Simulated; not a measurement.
**C₂H₄BSi+ (SMILES C=C1B[SiH+]1): energies and forces away from the minimum**

The task here is to estimate one member of a computed series from the others.

Computed with an electronic-structure code, Gaussian basis. Level: single points with forces in def2-TZVPP.

Levels: PBE-D4, r2SCAN-D4, PBE0-D4, wB97M-V, Hartree-Fock, MP2, CCSD, CCSD(T). Each coordinate is moved by a Gaussian draw of the width named (0.7 of it for atoms other than hydrogen): 0.06, 0.02, 0.06, 0.02 Å.

Cores are frozen in the correlated methods.

6 further runs of the same task are left out: 6 set aside as unsound or not needed.

**Starting geometry**

SMILES `C=C1B[SiH+]1`, 8 atoms, charge 1, spin multiplicity 1.

Atoms are counted from 1 here; the program's logs count them from 0.

Bond lengths: C1–C2 1.312 Å, C1–H5 1.083 Å, C1–H6 1.082 Å, C2–B3 1.461 Å, C2–Si4 2.088 Å, B3–Si4 1.857 Å, B3–H7 1.155 Å, Si4–H8 1.462 Å. Angles: C2–C1–H5 122.7°, C2–C1–H6 122.5°, H5–C1–H6 114.8°, C1–C2–B3 174.0°, C1–C2–Si4 125.9°, B3–C2–Si4 60.1°, C2–B3–Si4 77.0°, C2–B3–H7 137.0°, Si4–B3–H7 146.1°, C2–Si4–B3 43.0°, C2–Si4–H8 123.4°, B3–Si4–H8 166.4°.

As a file:

```xyz
8

C    -0.7629    1.1969   -0.2596
C     0.1613    0.2677   -0.3186
B     1.2565   -0.6835   -0.4928
Si    0.2392   -1.4573    0.8548
H    -0.6776    2.0664    0.3798
H    -1.6522    1.1725   -0.8759
H     2.1967   -0.7768   -1.1578
H    -0.7609   -1.7861    1.8700
```

Set-up of the first run:

relax/in.yaml reads:

```yaml
crystal:
  periodic: [false, false, false]
  atoms:
    - {symbol: C, position_ang: [-0.762920, 1.196940, -0.259590]}
    - {symbol: C, position_ang: [0.161290, 0.267730, -0.318650]}
    - {symbol: B, position_ang: [1.256450, -0.683470, -0.492750]}
    - {symbol: Si, position_ang: [0.239170, -1.457270, 0.854800]}
    - {symbol: H, position_ang: [-0.677570, 2.066410, 0.379820]}
    - {symbol: H, position_ang: [-1.652220, 1.172480, -0.875890]}
    - {symbol: H, position_ang: [2.196690, -0.776760, -1.157750]}
    - {symbol: H, position_ang: [-0.760880, -1.786070, 1.870010]}
basis:
  gaussian: {orbitals: def2-TZVP}
total_charge: 1
hamiltonian: {xc: pbe0, dispersion: d4}
relax: {f_tol: 0.005, max_steps: 200}
```

The command line of these runs was not kept.

Steps of the session up to this table: Finding the minimum; Reference energies at the minimum; Structure 1, width 0.06 Å; Structure 2, width 0.02 Å; Structure 3, width 0.06 Å; Structure 4, width 0.02 Å.

One of the session's tables, all rows but one given; the rest of the session is left out.

| method | RMS force component (eV/Å) | angle to CCSD(T) forces (°) |
| --- | --- | --- |
| PBE-D4 | 1.131 | 9.7 |
| r2SCAN-D4 | 1.115 | 10.6 |
| PBE0-D4 | ? | ? |
| wB97M-V | 1.114 | 11.0 |
| CCSD(T) | 1.087 | reference |

Q: Estimate the row for PBE0-D4 from the others.

The run gave: RMS force component (eV/Å): 1.138; angle to CCSD(T) forces (°): 12.4. In the column «RMS force component (eV/Å)» it is the highest.

Timing: 57 timed runs behind this (inputs of 8 atoms) took 1.1 to 94 s of wall time each (median 1.9 s), on 2 threads (processor not recorded). Among them: PBE-D4/def2-TZVPP (11 runs), 1.1 to 1.2 s each; PBE0-D4/def2-TZVPP (11 runs), 1.1 to 2.1 s each; r2SCAN-D4/def2-TZVPP (11 runs), 1.6 to 2.1 s each; wB97M-V/def2-TZVPP (11 runs), 3.3 to 4.8 s each; PBE0-D4/def2-TZVP relaxation, 19 s; CCSD(T)/def2-TZVPP (11 runs), 13 to 94 s each. The times give a sense of scale, and aren't a controlled comparison. The program was a development build.
